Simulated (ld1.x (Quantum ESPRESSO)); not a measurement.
# Iodine: generating and testing a PAW potential

Do these settings give a usable potential? It is generated, then checked for transferability, scattering, ghosts and hardness.

The numbers are computed with ld1.x (Quantum ESPRESSO) 7.5 (PBE, scalar-relativistic, spin-unpolarised reference atom).

## 1. Starting point

Typed settings, in words:

- element: iodine (I, Z = 53)
- type: PAW
- frozen core: [Ar] 3d10
- valence charge: 25
- reference configuration: 4s2 4p6 4d10 5s2 5p5
- partial waves: 4s (bound): rcut 0.95, rcutus 1.10 bohr; 5s (bound): rcut 0.95, rcutus 1.10 bohr; 4p (bound): rcut 1.30, rcutus 1.45 bohr; 5p (bound): rcut 1.30, rcutus 1.45 bohr; 4d (bound): rcut 0.75, rcutus 0.90 bohr; 4d channel at -3.4 Ry: rcut 0.75, rcutus 0.90 bohr
- local potential: all-electron potential smoothed inside 1.40 bohr (lloc = -1)
- core correction: Bessel-smoothed model core, default radius (core density twice the valence density)
- augmentation charge: BESSEL, radius 0.80 bohr

The outer shells as boxes (Hund's rule for the drawing; the calculation is spin-unpolarised):

```
[Ar] core
3d [↑↓][↑↓][↑↓][↑↓][↑↓]
4s [↑↓]
4p [↑↓][↑↓][↑↓]
4d [↑↓][↑↓][↑↓][↑↓][↑↓]
5s [↑↓]
5p [↑↓][↑↓][↑ ]
```

An earlier all-electron run gives the scale for the radii.

All-electron outer shells of the reference configuration (PBE, scalar-relativistic, ld1.x):

```tsv
shell	level (eV)	outermost node (bohr)	outermost maximum (bohr)
3p	-859.35	0.13	0.28
3d	-605.97	–	0.23
4s	-180.60	0.37	0.68
4p	-127.57	0.37	0.72
4d	-50.28	0.35	0.78
5s	-17.41	0.88	1.70
5p	-7.09	0.96	2.02
```

## 2. Generating the potential

Contents of I.in:

```
 &input
   title='I', zed=53., rel=1, dft='PBE', iswitch=3,
   config='[Kr] 4d10 5s2 5p5',
   nld=3, rlderiv=1.60, eminld=-15.0, emaxld=5.0, deld=0.04
 /
 &inputp
   pseudotype=3, lpaw=.true., tm=.true., lloc=-1, rcloc=1.40,
   nlcc=.true., new_core_ps=.true.,
   which_augfun='BESSEL', rmatch_augfun=0.80,
   file_pseudopw='I.UPF', file_wfcaegen='ae.wfc', file_wfcncgen='nc.wfc', file_beta='beta', file_chi='chi', file_wfcusgen='us.wfc'
 /
6
4S  1  0   2.00   0.00  0.95  1.10  0.0
5S  2  0   2.00   0.00  0.95  1.10  0.0
4P  2  1   6.00   0.00  1.30  1.45  0.0
5P  3  1   5.00   0.00  1.30  1.45  0.0
4D  3  2  10.00   0.00  0.75  0.90  0.0
4D  3  2   0.00  -3.40  0.75  0.90  0.0
 &test
   configts(1)='4s2 4p6 4d10 5s2 5p5'
 /
```

The run is started by

```bash
ld1.x < I.in > I.out
```

The output, I.out (without the banner and most projector matrices):

```text
     Program LD1 v.7.5
     --------------------------- All-electron run ----------------------------

     I
     scalar relativistic calculation

     atomic number is 53.00
     dft =PBE   lsd =0 sic =0 latt =0  beta=0.20 tr2=1.0E-14
     Exchange-correlation= PBE
                           (   1   4   3   4   0   0   0)
     mesh =1247 r(mesh) =  99.95380 a.u. xmin = -7.00 dx = 0.01250
     1 Ry =  13.60569312 eV, c = 137.03599908

     n l     nl                  e(Ry)          e(Ha)          e(eV)
     1 0     1S 1( 2.00)     -2424.3583     -1212.1792    -32985.0753
     2 0     2S 1( 2.00)      -374.5694      -187.2847     -5096.2757
     2 1     2P 1( 6.00)      -336.1798      -168.0899     -4573.9590
     3 0     3S 1( 2.00)       -75.5998       -37.7999     -1028.5883
     3 1     3P 1( 6.00)       -63.1611       -31.5805      -859.3504
     4 0     4S 1( 2.00)       -13.2735        -6.6367      -180.5947
     4 1     4P 1( 6.00)        -9.3762        -4.6881      -127.5694
     3 2     3D 1(10.00)       -44.5378       -22.2689      -605.9680
     4 2     4D 1(10.00)        -3.6954        -1.8477       -50.2791
     5 0     5S 1( 2.00)        -1.2794        -0.6397       -17.4072
     5 1     5P 1( 5.00)        -0.5208        -0.2604        -7.0858

     final scf error:  6.9E-15 reached in  24 iterations

     Etot =  -14232.800439 Ry,   -7116.400219 Ha, -193647.115053 eV

     Ekin =   14939.887313 Ry,    7469.943657 Ha,  203267.522078 eV
     Encl =  -34438.631382 Ry,  -17219.315691 Ha, -468561.450163 eV
     Eh   =    5627.968328 Ry,    2813.984164 Ha,   76572.409982 eV
     Exc  =    -362.024698 Ry,    -181.012349 Ha,   -4925.596949 eV

     normalization and overlap integrals

     s(1S/1S) =  1.000000  <r> =   0.0272  <r2> =    0.0010  r(max) =   0.0175
     s(2S/2S) =  1.000000  <r> =   0.1172  <r2> =    0.0162  r(max) =   0.0995
     s(2P/2P) =  1.000000  <r> =   0.1025  <r2> =    0.0128  r(max) =   0.0794
     s(3S/3S) =  1.000000  <r> =   0.3141  <r2> =    0.1127  r(max) =   0.2843
     s(3P/3P) =  1.000000  <r> =   0.3121  <r2> =    0.1130  r(max) =   0.2807
     s(4S/4S) =  1.000000  <r> =   0.7400  <r2> =    0.6185  r(max) =   0.6820
     s(4P/4P) =  1.000000  <r> =   0.7920  <r2> =    0.7147  r(max) =   0.7169
     s(3D/3D) =  1.000000  <r> =   0.2886  <r2> =    0.0986  r(max) =   0.2327
     s(4D/4D) =  1.000000  <r> =   0.9213  <r2> =    0.9944  r(max) =   0.7825
     s(5S/5S) =  1.000000  <r> =   1.9657  <r2> =    4.3827  r(max) =   1.6984
     s(5P/5P) =  1.000000  <r> =   2.4752  <r2> =    7.0926  r(max) =   2.0233

     ------------------------ End of All-electron run ------------------------

     --------------------- Generating PAW atomic setup --------------------

      Generating local potential from pseudized AE potential:
      Matching radius rcloc =   1.4000

      Local pseudo, rcloc= 1.391 Estimated cut-off energy=    12.95 Ry

      Computing core charge for nlcc:

       r > 0.48 : true rho core
      Core charge pseudized with two Bessel functions
      Integrated core pseudo-charge :  18.82
      Wfc-us  4S rcutus= 1.110  Estimated cut-off energy=    44.14 Ry
      Wfc-us  5S rcutus= 1.110  Estimated cut-off energy=    87.55 Ry
      Wfc-us  4P rcutus= 1.462  Estimated cut-off energy=    41.46 Ry
      Wfc-us  5P rcutus= 1.462  Estimated cut-off energy=    31.46 Ry
      Wfc-us  4D rcutus= 0.909  Estimated cut-off energy=   137.41 Ry
      Wfc-us  4D rcutus= 0.909  Estimated cut-off energy=   138.07 Ry

     Required augmentation: BESSEL   radius:    0.800000
     Suggested rho cutoff for augmentation: 154.25 Ry

     Estimated PAW energy = -902.970285 Ryd

     The PAW screened D coefficients
    15.55625     6.74346     0.00000     0.00000     0.00000     0.00000
     6.74346     2.72818     0.00000     0.00000     0.00000     0.00000
     0.00000     0.00000    -4.62500    -1.27769     0.00000     0.00000
     0.00000     0.00000    -1.27769     0.17397     0.00000     0.00000
     0.00000     0.00000     0.00000     0.00000    -3.96286    -2.69761
     0.00000     0.00000     0.00000     0.00000    -2.69761    -1.83646

     The PAW descreened D coefficients (US)
    -5.47938    -2.50456     0.00000     0.00000     0.00000     0.00000
    -2.50456    -1.53654     0.00000     0.00000     0.00000     0.00000
     0.00000     0.00000     5.98476     3.63119     0.00000     0.00000
     0.00000     0.00000     3.63119     1.08126     0.00000     0.00000
     0.00000     0.00000     0.00000     0.00000    -4.44473    -3.02157
     0.00000     0.00000     0.00000     0.00000    -3.02157    -2.05420

     ------------------- End of pseudopotential generation -------------------

     [... the all-electron block is printed once more ...]


     Computing logarithmic derivative in   1.60557
     Computing logarithmic derivative in   1.60557
     Computing the partial wave expansion
     R is outside the sphere for l=    0 j= 0.00
     R is outside the sphere for l=    0 j= 0.00
     R is outside the sphere for l=    1 j= 0.00
     R is outside the sphere for l=    1 j= 0.00
     R is outside the sphere for l=    2 j= 0.00
     R is outside the sphere for l=    2 j= 0.00

     ---------------------- Testing the pseudopotential ----------------------

     I
     scalar relativistic calculation

     atomic number is 53.00   valence charge is 25.00
     dft = SLA  PW   PBX  PBC   lsd =0 sic =0 latt =0  beta=0.20 tr2=1.0E-14
     mesh =1247 r(mesh) =  99.95380 xmin = -7.00 dx = 0.01250

     n l     nl             e AE (Ry)        e PS (Ry)    De AE-PS (Ry)
     1 0     4S   1( 2.00)      -13.27346      -13.27286       -0.00061
     2 1     4P   1( 6.00)       -9.37618       -9.37515       -0.00102
     3 2     4D   1(10.00)       -3.69545       -3.69499       -0.00046
     2 0     5S   1( 2.00)       -1.27940       -1.27928       -0.00013
     3 1     5P   1( 5.00)       -0.52079       -0.52073       -0.00006

     eps = 7.1E-15  iter = 17

     Etot =  -14232.800439 Ry,   -7116.400219 Ha, -193647.115053 eV
     Etotps =  -902.970342 Ry,    -451.485171 Ha,  -12285.537375 eV

     Ekin =     761.989400 Ry,     380.994700 Ha,   10367.393936 eV
     Encl =   -1788.465116 Ry,    -894.232558 Ha,  -24333.307529 eV
     Ehrt =     485.532649 Ry,     242.766324 Ha,    6606.008222 eV
     Ecxc =    -362.027275 Ry,    -181.013637 Ha,   -4925.632005 eV
     (Ecc =    -112.359288 Ry,     -56.179644 Ha,   -1528.725999 eV)

     ---------------------- End of pseudopotential test ----------------------
```

Run time: 1.8 s. Hardware: 1 thread of Neoverse-V2, shared host. This counts the later configuration tests of the new file too.

Partial waves on a coarse radial grid (AE all-electron, PS pseudo):

| r (bohr) | 4s AE | 4s PS | 4d AE | 4d PS |
| --- | --- | --- | --- | --- |
| 0.072 | 0.5095 | 0.3849 | -0.2255 | 0.0057 |
| 0.145 | -0.1288 | 0.7531 | -0.5704 | 0.0444 |
| 0.217 | -0.7496 | 1.0745 | -0.5870 | 0.1366 |
| 0.290 | -0.6217 | 1.3417 | -0.3252 | 0.2888 |
| 0.362 | -0.0813 | 1.5360 | 0.0460 | 0.4820 |
| 0.435 | 0.5171 | 1.6575 | 0.4162 | 0.6928 |
| 0.507 | 0.9738 | 1.7034 | 0.7160 | 0.8830 |
| 0.580 | 1.2530 | 1.6813 | 0.9346 | 1.0315 |
| 0.652 | 1.3646 | 1.6024 | 1.0680 | 1.1213 |
| 0.725 | 1.3555 | 1.4789 | 1.1333 | 1.1574 |
| 0.798 | 1.2672 | 1.3271 | 1.1440 | 1.1507 |
| 0.870 | 1.1385 | 1.1646 | 1.1166 | 1.1170 |
| 0.942 | 0.9933 | 1.0023 | 1.0640 | 1.0640 |
| 1.015 | 0.8458 | 0.8475 | 0.9949 | 0.9949 |
| 1.088 | 0.7079 | 0.7079 | 0.9175 | 0.9175 |
| 1.160 | 0.5861 | 0.5861 | 0.8381 | 0.8381 |
| 1.232 | 0.4802 | 0.4802 | 0.7594 | 0.7594 |
| 1.305 | 0.3889 | 0.3889 | 0.6826 | 0.6826 |
| 1.378 | 0.3128 | 0.3128 | 0.6103 | 0.6103 |
| 1.450 | 0.2510 | 0.2510 | 0.5443 | 0.5443 |
| 1.522 | 0.2004 | 0.2004 | 0.4837 | 0.4837 |
| 1.595 | 0.1588 | 0.1588 | 0.4279 | 0.4279 |
| 1.668 | 0.1255 | 0.1255 | 0.3778 | 0.3778 |
| 1.740 | 0.0991 | 0.0991 | 0.3333 | 0.3333 |
| 1.812 | 0.0782 | 0.0782 | 0.2937 | 0.2937 |
| 1.885 | 0.0613 | 0.0613 | 0.2579 | 0.2579 |

(Continued in part 2 of 2.)
